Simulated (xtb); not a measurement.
# A workflow on singlet C2H3F2Sn−

Aim: a geometry optimisation (singlet C2H3F2Sn−, GFN-FF), then vibrational wavenumbers (singlet C2H3F2Sn−, GFN-FF) of C2H3F2Sn. 

Program for the calculation: xtb 6.7.1.

4 further runs of the same task are left out: 4 set aside as unsound or not needed.

### 1 Starting point

C2H3F2Sn−: 8 atoms, total charge -1, spin state singlet. As SMILES of the parent species, `C=[CH][Sn]([F])[F]`. Geometry: a rough force-field guess. This is one conformer, not always the lowest. That shape belongs to the parent species and isn't relaxed for this state. The run starts from this shape.

Bond lengths: C1–C2 1.326 Å, C2–Sn3 2.151 Å, Sn3–F4 1.861 Å, Sn3–F5 1.921 Å, C1–H6 1.142 Å, C1–H7 1.060 Å, C2–H8 1.124 Å. Angles: C1–C2–Sn3 122.8°, C2–Sn3–F4 108.1°, C2–Sn3–F5 109.1°, F4–Sn3–F5 112.3°, C1–C2–H8 117.5°, Sn3–C2–H8 119.7°, C2–C1–H6 116.6°, C2–C1–H7 123.6°, H6–C1–H7 119.4°.

### 2 A structure relaxation at GFN-FF (run 1)

Contents of coord:

```
$coord
      0.834503056635     -0.308403303539      2.413369233760  c
      1.588314807748     -0.341284538107      0.024755412233  c
     -0.952988884649      0.243396724852     -3.092725775563  sn
     -3.414546134586     -2.264458815139     -2.978964262860  f
     -2.370850395955      3.576495663467     -2.859344599171  f
     -1.235124995055      0.194263845612      2.765614183390  h
      2.076053120514     -0.515895232023      3.970692533064  h
      3.648872174040     -0.692395652063     -0.348843442606  h
$end
```

Launch:

```console
$ xtb coord --gfnff -o tight --chrg -1 --molden | tee out.txt
```

The log of the run:

```text
* xtb version 6.7.1
[...]
   *** GEOMETRY OPTIMIZATION CONVERGED AFTER 10 ITERATIONS ***
[...]
         ::                     SUMMARY                     ::
         :::::::::::::::::::::::::::::::::::::::::::::::::::::
         :: total energy              -2.127269284529 Eh    ::
         :: gradient norm              0.000113980023 Eh/a0 ::
         ::.................................................::
         :: bond energy               -0.995982734764 Eh    ::
         :: angle energy               0.005249937699 Eh    ::
         :: torsion energy             0.000107294167 Eh    ::
         :: repulsion energy           0.062016851990 Eh    ::
         :: electrostat energy        -1.194563723729 Eh    ::
         :: dispersion energy         -0.003556521870 Eh    ::
         :: HB energy                  0.000000000000 Eh    ::
         :: XB energy                  0.000000000000 Eh    ::
         :: bonded atm energy         -0.000540388023 Eh    ::
         :: external energy            0.000000000000 Eh    ::
         :: add. restraining           0.000000000000 Eh    ::
         :: total charge              -1.000000000000 e     ::
[...]
molecular dipole:
                 x           y           z       tot (Debye)
 q only:        1.695      -0.338       0.908       4.962
           -------------------------------------------------
          |                Geometry Summary                 |
[...]
          | TOTAL ENERGY               -2.127269284529 Eh   |
          | GRADIENT NORM               0.000113980023 Eh/α |
           -------------------------------------------------
########################################################################
[WARNING] Runtime exception occurred
-1- gfnff_setup: Could not read topology file.
########################################################################
[...]
```

Standard error:

```text
normal termination of xtb
```

Wall time 0.022 s (1 thread of Intel Xeon 6975P-C (Granite Rapids), shared host).

Steps, from the record of the run:

| step | energy from the first frame kept (eV) |
| --- | --- |
| 0 | 0.0000 |
| 1 | -0.1528 |
| 2 | -0.1917 |
| 3 | -0.1991 |
| 4 | -0.2041 |
| 5 | -0.2056 |
| 6 | -0.2062 |
| 7 | -0.2064 |
| 8 | -0.2065 |
| 9 | -0.2065 |

After the run. Bond lengths: C1–C2 1.312 Å, C2–Sn3 2.099 Å, Sn3–F4 1.919 Å, Sn3–F5 1.919 Å, C1–H6 1.080 Å, C1–H7 1.083 Å, C2–H8 1.082 Å. Angles: C1–C2–Sn3 121.1°, C2–Sn3–F4 102.1°, C2–Sn3–F5 102.1°, F4–Sn3–F5 107.5°, C1–C2–H8 123.0°, Sn3–C2–H8 115.9°, C2–C1–H6 121.4°, C2–C1–H7 122.1°, H6–C1–H7 116.5°.

### 3 Anion: vibrational wavenumbers at GFN-FF (run 2)

Contents of coord:

```
$coord
      0.702864734793     -0.206906113385      2.254462163940  c
      1.599974417937     -0.316188975172     -0.054424112389  c
     -0.758932908911      0.228978114521     -3.196226075408  sn
     -3.324198328568     -2.277724692534     -2.663720150750  f
     -2.233656279308      3.464737260456     -2.487370908800  f
     -1.271672298306      0.162818802898      2.612432983728  h
      1.892182768588     -0.480557353492      3.898278227968  h
      3.567651745203     -0.683419452971     -0.468878846042  h
$end
```

Launch:

```console
$ xtb coord --hess --chrg -1 --molden --gfnff | tee coord.out
```

The log of the run, shortened:

```text
* xtb version 6.7.1
[...]
         ::                     SUMMARY                     ::
         :::::::::::::::::::::::::::::::::::::::::::::::::::::
         :: total energy              -2.127269284318 Eh    ::
         :: gradient norm              0.000112133507 Eh/a0 ::
         ::.................................................::
         :: bond energy               -0.995982759330 Eh    ::
         :: angle energy               0.005249993227 Eh    ::
         :: torsion energy             0.000107294369 Eh    ::
         :: repulsion energy           0.062016894543 Eh    ::
         :: electrostat energy        -1.194563806104 Eh    ::
         :: dispersion energy         -0.003556521624 Eh    ::
         :: HB energy                  0.000000000000 Eh    ::
         :: XB energy                  0.000000000000 Eh    ::
         :: bonded atm energy         -0.000540379400 Eh    ::
         :: external energy            0.000000000000 Eh    ::
         :: add. restraining           0.000000000000 Eh    ::
         :: total charge              -1.000000000000 e     ::
[...]
molecular dipole:
                 x           y           z       tot (Debye)
 q only:        1.695      -0.338       0.908       4.962
           -------------------------------------------------
          |               Frequency Printout                |
[...]
 projected vibrational frequencies (cm⁻¹)
eigval :       -0.00    -0.00    -0.00    -0.00     0.00     0.00
eigval :       31.03    88.51   117.56   121.83   194.68   258.96
eigval :      476.05   521.30   538.15   602.95   730.59   990.99
eigval :     1122.50  1315.20  1620.63  3071.82  3107.15  3152.34
 reduced masses (amu)
   1: 19.46   2: 45.19   3: 78.97   4: 70.00   5: 29.33   6: 69.20   7: 10.34   8: 32.79
   9: 19.24  10: 29.79  11: 24.07  12:  4.96  13: 19.46  14: 30.27  15: 36.52  16:  3.52
  17:  2.70  18:  1.95  19:  4.57  20:  3.42  21:  9.77  22:  1.57  23:  1.93  24:  2.22
[...]
          | TOTAL ENERGY               -2.127269284318 Eh   |
          | TOTAL ENTHALPY             -2.076154925535 Eh   |
          | TOTAL FREE ENERGY          -2.118479046419 Eh   |
          | GRADIENT NORM               0.000112133507 Eh/α |
[...]
[WARNING] Runtime exception occurred
-1- gfnff_setup: Could not read topology file.
########################################################################
[...]
```

Standard error:

```text
normal termination of xtb
```

Wall time 0.022 s (1 thread of Intel Xeon 6975P-C (Granite Rapids), shared host).

### 4 Outcome

| quantity | value |
| --- | --- |
| run 1, GFN-FF: steric energy (arbitrary zero) | -2.12727 Eh |
| run 1, GFN-FF: dispersion energy | -9.34 kJ/mol |
| anion: steric energy (arbitrary zero) | -2.12727 Eh |
| anion: dispersion energy | -9.34 kJ/mol |
| anion: lowest harmonic wavenumber | 31 cm⁻¹ |
| anion: highest harmonic wavenumber | 3152 cm⁻¹ |
| anion: zero-point energy | 111.3 kJ/mol |

What this shows: The optimisation (run 1, GFN-FF) took 10 steps and changed the energy by -0.207 eV. All 18 modes (anion) are real, so the shape is a minimum at this level.
